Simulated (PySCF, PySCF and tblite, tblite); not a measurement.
# C5H7FSi: a path driven as a shift of bonds, and NMR exchange

How fast is a shift of bonds in C5H7FSi (`FC1=C[C@H]([SiH3])C=C1`), and when do the exchanging lines merge?

Computed with tblite 0.8.0 (tight binding) and PySCF 2.14.0 (DFT, with response routines of our own); each step states its level. Atoms count from 0 throughout.

### Step 1. The molecule as given

14 atoms, charge 0, multiplicity 1; geometry from: force field or distance geometry start.

Bonds of the start (Å): C1–C2 1.31, C1–C6 1.46, C2–C3 1.50, C2–H7 1.09, C3–C5 1.50, C3–H8 1.09, C3–Si4 1.87, C5–C6 1.32, C5–H12 1.11, C6–H13 1.09, F0–C1 1.36, Si4–H10 1.47, Si4–H11 1.46, Si4–H9 1.48.

### Step 2. GFN2-xTB relaxation, start minimum

What the job is given:

```
{"job": {"xc": "GFN2-xTB", "basis": "xTB", "kind": "relax"}, "charge": 0, "multiplicity": 1}
F      0.682500    -2.241900    -0.537200
C      0.351300    -0.945100    -0.279000
C      0.605300     0.066600    -1.071400
C      0.101700     1.334500    -0.442100
Si     1.585900     2.389200    -0.014700
C     -0.454100     0.832400     0.855300
C     -0.298100    -0.474600     0.940100
H      1.080100     0.033900    -2.047300
H     -0.626500     1.865500    -1.049500
H      2.805000     1.544000    -0.056700
H      1.393700     2.964800     1.325700
H      1.633400     3.512400    -0.950700
H     -0.908300     1.509800     1.603500
H     -0.602500    -1.109100     1.769600
```

Command:

```bash
OMP_NUM_THREADS=1 python ens_run.py task.json out
```

The driver reads the study from task.json and runs its stages one after another.

The log of the run:

```text
step      E/eV     max force
  0    -563.02283    2.336
  1    -563.09673    1.668
  2    -563.14528    0.483
  3    -563.15918    0.311
  4    -563.17096    0.304
  5    -563.17875    0.182
  6    -563.18370    0.194
  7    -563.18875    0.190
  8    -563.19358    0.237
  9    -563.19731    0.131
 10    -563.19926    0.093
 11    -563.20028    0.088
 12    -563.20117    0.088
 13    -563.20241    0.105
 14    -563.20352    0.093
 15    -563.20430    0.068
 16    -563.20498    0.083
 17    -563.20562    0.079
 18    -563.20605    0.047
 19    -563.20631    0.047
 20    -563.20656    0.051
 21    -563.20702    0.095
 22    -563.20785    0.135
 23    -563.20910    0.143
 24    -563.21053    0.110
 25    -563.21198    0.105
 26    -563.21387    0.125
 27    -563.21673    0.217
 28    -563.22080    0.286
 29    -563.22574    0.246
 30    -563.23090    0.190
 31    -563.23612    0.183
 32    -563.24084    0.159
 33    -563.23878    0.380
 34    -563.24515    0.187
 35    -563.24717    0.110
 36    -563.24846    0.102
 37    -563.25301    0.144
 38    -563.25505    0.153
 39    -563.25833    0.117
 40    -563.25967    0.098
 41    -563.26091    0.088
 42    -563.26196    0.111
 43    -563.26298    0.096
 44    -563.26379    0.081
 45    -563.26444    0.076
 46    -563.26504    0.071
 47    -563.26590    0.060
 48    -563.26659    0.065
 49    -563.26720    0.066
 50    -563.26778    0.063
 51    -563.26834    0.054
 52    -563.26879    0.049
 53    -563.26919    0.050
 54    -563.26965    0.058
 55    -563.27025    0.059
 56    -563.27089    0.058
 57    -563.27136    0.050
 58    -563.27160    0.023
 59    -563.27171    0.021
 60    -563.27177    0.018
 61    -563.27181    0.015
 62    -563.27185    0.016
 63    -563.27189    0.016
 64    -563.27193    0.013
 65    -563.27195    0.010
 66    -563.27197    0.008
 67    -563.27198    0.009
 68    -563.27199    0.009
 69    -563.27201    0.009
 70    -563.27203    0.009
 71    -563.27204    0.009
 72    -563.27206    0.008
 73    -563.27207    0.006
 74    -563.27207    0.006
 75    -563.27208    0.008
 76    -563.27210    0.010
 77    -563.27211    0.013
 78    -563.27213    0.013
 79    -563.27215    0.011
 80    -563.27216    0.013
 81    -563.27218    0.012
 82    -563.27220    0.009
 83    -563.27221    0.010
 84    -563.27222    0.007
 85    -563.27223    0.008
 86    -563.27224    0.007
 87    -563.27224    0.005
 88    -563.27225    0.005
 89    -563.27225    0.005
 90    -563.27225    0.004
 91    -563.27225    0.002
```

The energy fell by 0.249 eV, and the atoms moved 0.40 Å (root mean square).

### Step 3. Relaxed scan, to the middle

What the job is given:

```
{"job": {"xc": "GFN2-xTB", "basis": "xTB", "coordinate": [["d", [8, 3], 1], ["d", [8, 5], -1]], "kind": "drive"}, "charge": 0, "multiplicity": 1}
F      0.708548    -2.160753    -0.685832
C      0.357103    -0.904057    -0.356888
C      0.456042     0.179629    -1.150540
C      0.026040     1.349833    -0.361273
Si     1.609555     2.384571     0.024805
C     -0.430327     0.767828     0.915405
C     -0.187040    -0.558431     0.922052
H      0.807976     0.217769    -2.162997
H     -0.688186     2.004305    -0.854239
H      2.575632     1.520373     0.694044
H      1.210674     3.502477     0.881936
H      2.129847     2.891568    -1.245636
H     -0.858670     1.348440     1.711183
H     -0.367884    -1.261267     1.713695
```

The log of the run:

```text
point  coordinate     E/eV
  0     -0.968     -563.22704
  1     -0.838     -563.09862
  2     -0.700     -562.90192
  3     -0.553     -562.65367
  4     -0.388     -562.37826
  5     -0.200     -562.13991
  6     -0.001     -562.05299
```

The highest point is number 6, 27.1 kcal/mol above the first.

### Step 4. Relaxed scan, from the middle, back

What the job is given:

```
{"job": {"xc": "GFN2-xTB", "basis": "xTB", "coordinate": [["d", [8, 3], 1], ["d", [8, 5], -1]], "kind": "drive"}, "charge": 0, "multiplicity": 1}
F      0.028738    -2.260168    -0.978291
C      0.100748    -1.029661    -0.434043
C      0.821060     0.021716    -0.965858
C      0.645767     1.146389    -0.136626
Si     1.678449     2.711158    -0.126286
C     -0.270722     0.686932     0.961096
C     -0.556396    -0.659263     0.733251
H      1.414314    -0.010102    -1.858552
H     -0.604606     1.416043    -0.040842
H      2.962884     2.421536     0.507869
H      0.932669     3.713370     0.641885
H      1.871572     3.181851    -1.497590
H     -0.468926     1.230052     1.868360
H     -1.176181    -1.294600     1.336886
```

The log of the run:

```text
point  coordinate     E/eV
  0     -0.174     -562.11789
  1     -0.344     -562.31298
  2     -0.494     -562.55265
  3     -0.629     -562.78482
  4     -0.754     -562.98425
  5     -0.873     -563.13906
  6     -0.983     -563.23746
  7     -1.087     -563.27179
```

### Step 5. Relaxed scan, from the middle, on

job is that of step 4.

The log of the run:

```text
point  coordinate     E/eV
  0      0.175     -562.12050
  1      0.343     -562.31331
  2      0.492     -562.54969
  3      0.624     -562.77063
  4      0.747     -562.95367
  5      0.863     -563.08757
  6      0.974     -563.16556
  7      1.081     -563.18473
```

### Step 6. Nudged elastic band, leg 1

What the job is given:

```
{"job": {"xc": "GFN2-xTB", "basis": "xTB", "kind": "neb"}, "charge": 0, "multiplicity": 1}
F      0.735850    -2.165231    -0.678576
C      0.374346    -0.909384    -0.357529
C      0.475624     0.172197    -1.153723
C      0.030581     1.342478    -0.372972
Si     1.602855     2.390202     0.022714
C     -0.434771     0.762296     0.901233
C     -0.184376    -0.562539     0.914848
H      0.838651     0.209661    -2.162273
H     -0.683482     1.990240    -0.874926
H      2.572882     1.534401     0.696978
H      1.189875     3.504979     0.877301
H      2.126050     2.901179    -1.244978
H     -0.873998     1.343335     1.690729
H     -0.368910    -1.263454     1.707383
```

The log of the run:

```text
image   E - E0 / eV
  0       0.0000
  1       0.0529
  2       0.2400
  3       1.4503
  4       0.1354
  5       0.0814
  6       0.0769
```

The run did not converge, so its numbers are no properties of the molecule.

### Step 7. Saddle search, leg 1

What the job is given:

```
{"job": {"xc": "GFN2-xTB", "basis": "xTB", "kind": "saddle"}, "charge": 0, "multiplicity": 1}
F     -0.498360    -3.065543    -0.979095
C     -0.426350    -1.835037    -0.434847
C      0.293962    -0.783659    -0.966662
C      0.118669     0.341014    -0.137431
Si     1.151351     1.905782    -0.127091
C     -0.797820    -0.118443     0.960292
C     -1.083494    -1.464638     0.732447
H      0.887216    -0.815478    -1.859356
H     -1.131704     0.610668    -0.041646
H      2.435786     1.616161     0.507065
H      0.405571     2.907995     0.641081
H      1.344474     2.376476    -1.498394
H     -0.996024     0.424677     1.867555
H     -1.703279    -2.099976     1.336081
```

The log of the run:

```text
step      E/eV     max force
  0    -562.05299   0.0292
  1    -562.05369   0.0083
  2    -562.05369   0.0014
lowest wavenumbers (cm-1): -1115.0 73.2 142.7 161.6 316.0 385.8
```

Point group C1; 1 imaginary mode, 1115i cm⁻¹, carried by H8, C5, C3. Steps downhill from it reached both ends.

### Step 8. DFT refinement, start: PBE0-D3(BJ)/def2-SVP

What the job is given:

```
{"job": {"xc": "PBE0", "basis": "def2-SVP", "kind": "refine"}, "charge": 0, "multiplicity": 1}
F      0.708548    -2.160753    -0.685832
C      0.357103    -0.904057    -0.356888
C      0.456042     0.179629    -1.150540
C      0.026040     1.349833    -0.361273
Si     1.609555     2.384571     0.024805
C     -0.430327     0.767828     0.915405
C     -0.187040    -0.558431     0.922052
H      0.807976     0.217769    -2.162997
H     -0.688186     2.004305    -0.854239
H      2.575632     1.520373     0.694044
H      1.210674     3.502477     0.881936
H      2.129847     2.891568    -1.245636
H     -0.858670     1.348440     1.711183
H     -0.367884    -1.261267     1.713695
```

The log of the run:

```text
step      E/eV     max force
  0    -15872.07969   1.2114
  1    -15872.16076   0.1678
  2    -15872.16312   0.0245
  3    -15872.16327   0.0103
```

Wall time 45 s (1 thread of Arm Neoverse V1, shared host); peak memory 0.58 GiB.

Gain 0.084 eV; displacement 0.03 Å root mean square.

**DFT refinement, saddle of leg 1: PBE0-D3(BJ)/def2-SVP**

What the job is given:

```
{"job": {"xc": "PBE0", "basis": "def2-SVP", "kind": "refine"}, "charge": 0, "multiplicity": 1}
F     -0.503694    -3.063027    -0.983981
C     -0.425566    -1.836562    -0.432388
C      0.302775    -0.788038    -0.958521
C      0.123621     0.337550    -0.131016
Si     1.153714     1.905401    -0.126117
C     -0.801357    -0.119236     0.959735
C     -1.088837    -1.464542     0.730870
H      0.901096    -0.819467    -1.848221
H     -1.129109     0.608759    -0.046574
H      2.453773     1.634256     0.484781
H      0.417720     2.899516     0.661832
H      1.315997     2.375045    -1.502229
H     -1.005930     0.428237     1.862236
H     -1.714204    -2.097892     1.329593
```

The log of the run:

```text
step      E/eV     max force
  0    -15870.93347   1.1666
  1    -15871.02295   0.1937
  2    -15871.02530   0.0594
  3    -15871.02471   0.1222
  4    -15871.02578   0.0293
  5    -15871.02580   0.0177
  6    -15871.02581   0.0120
```

Wall time 76 s (1 thread of Arm Neoverse V1, shared host); peak memory 0.63 GiB.

Relaxing gained 0.092 eV and moved the atoms by 0.09 Å on average (rms).

**DFT refinement, end: PBE0-D3(BJ)/def2-SVP**

What the job is given:

```
{"job": {"xc": "PBE0", "basis": "def2-SVP", "kind": "refine"}, "charge": 0, "multiplicity": 1}
F     -0.105506    -2.177162    -1.170133
C      0.010123    -1.005245    -0.525964
C      0.868931     0.054830    -0.989730
C      0.773256     1.098045    -0.140941
Si     1.655706     2.747299    -0.229432
C     -0.194191     0.729861     0.948493
C     -0.626842    -0.653058     0.599363
H      1.474354    -0.010754    -1.874674
H     -1.037123     1.423114     0.978339
H      2.453109     2.924524     0.988377
H      0.656470     3.817840    -0.306064
H      2.515827     2.764912    -1.410330
H      0.282546     0.770445     1.929903
H     -1.325484    -1.234289     1.169002
```

The log of the run:

```text
step      E/eV     max force
  0    -15872.02119   1.1064
  1    -15872.09314   0.1664
  2    -15872.09501   0.0263
  3    -15872.09470   0.0401
  4    -15872.09514   0.0217
  5    -15872.09518   0.0078
```

Run time: 67 s. Hardware: 1 thread of Arm Neoverse V1, shared host; peak memory 0.63 GiB.

The energy fell by 0.074 eV, and the atoms moved 0.05 Å (root mean square).

### Step 9. Shieldings, start: PBE0/pcSseg-1 in dimethylsulfoxide

What the job is given:

```
{"job": {"kind": "nmr", "xc": "PBE0", "basis": "pcSseg-1", "solvent": "dimethylsulfoxide", "pop": false}, "charge": 0, "multiplicity": 1}
F      0.699969    -2.154054    -0.680145
C      0.353201    -0.914193    -0.369106
C      0.460572     0.174700    -1.169761
C      0.017951     1.344498    -0.367847
Si     1.580683     2.379013     0.017810
C     -0.435864     0.766874     0.924018
C     -0.192558    -0.568789     0.923913
H      0.836199     0.201885    -2.191246
H     -0.701640     2.021956    -0.858557
H      2.571938     1.504629     0.705795
H      1.222320     3.540362     0.890019
H      2.153719     2.911090    -1.256157
H     -0.857284     1.352030     1.742169
H     -0.359897    -1.277715     1.734810
```

The log of the run:

```text
coarse grid: 12480 points
cycle   1  E = -583.4547379446  dE =  9.610e-01  |g| = 4.678e-01  |ddm| = 3.436e+00
cycle   2  E = -583.4424577175  dE =  1.228e-02  |g| = 5.475e-01  |ddm| = 7.783e-01
cycle   3  E = -583.4972745720  dE = -5.482e-02  |g| = 6.274e-02  |ddm| = 4.121e-01
cycle   4  E = -583.4979410256  dE = -6.665e-04  |g| = 3.372e-02  |ddm| = 7.857e-02
cycle   5  E = -583.4982318012  dE = -2.908e-04  |g| = 5.585e-03  |ddm| = 3.183e-02
cycle   6  E = -583.4982369125  dE = -5.111e-06  |g| = 2.811e-03  |ddm| = 6.267e-03
final grid: 117176 points
cycle   7  E = -583.5459524530  dE = -2.879e-05  |g| = 4.669e-03  |ddm| = 3.003e-02
cycle   8  E = -583.5459494576  dE =  2.995e-06  |g| = 5.970e-03  |ddm| = 9.019e-03
cycle   9  E = -583.5459580520  dE = -8.594e-06  |g| = 7.573e-04  |ddm| = 4.958e-03
cycle  10  E = -583.5459581467  dE = -9.469e-08  |g| = 2.443e-04  |ddm| = 7.175e-04
cycle  11  E = -583.5459581591  dE = -1.240e-08  |g| = 5.765e-05  |ddm| = 2.237e-04
cycle  12  E = -583.5459581598  dE = -6.355e-10  |g| = 2.379e-05  |ddm| = 6.898e-05
converged SCF energy = -583.5459581598

GIAO shielding tensors (ppm)
atom      isotropic    diamagn.    paramagn.     s11        s22        s33       span
  0 F      309.995     474.045    -164.050    211.038    300.139    418.808    207.770
  1 C       13.081     250.324    -237.243    -67.449     46.315     60.379    127.828
  2 C       69.616     258.130    -188.514     -6.290     56.966    158.173    164.463
  3 C      142.408     253.704    -111.296    122.864    148.048    156.311     33.447
  4 Si     407.614     877.740    -470.126    357.942    400.258    464.641    106.699
  5 C       38.588     255.673    -217.085    -67.376     21.789    161.351    228.727
  6 C       53.780     255.194    -201.415    -37.768     53.133    145.974    183.742
  7 H       25.073      31.504      -6.430     22.801     26.068     26.352      3.551
  8 H       27.454      29.247      -1.793     23.486     24.711     34.163     10.677
  9 H       28.602      27.651       0.951     24.596     27.563     33.647      9.051
 10 H       26.905      27.471      -0.566     23.405     24.693     32.616      9.211
 11 H       26.953      27.454      -0.501     23.445     24.850     32.564      9.119
 12 H       24.221      31.528      -7.306     22.605     24.100     25.960      3.355
 13 H       24.454      30.667      -6.213     22.526     24.194     26.642      4.116
```

Wall time 16 s (1 thread of Arm Neoverse V1, shared host); peak memory 0.86 GiB.

Key values: HOMO -6.60 eV, LUMO -0.67 eV; dipole 2.30 D.

[end of part 1 of 2]
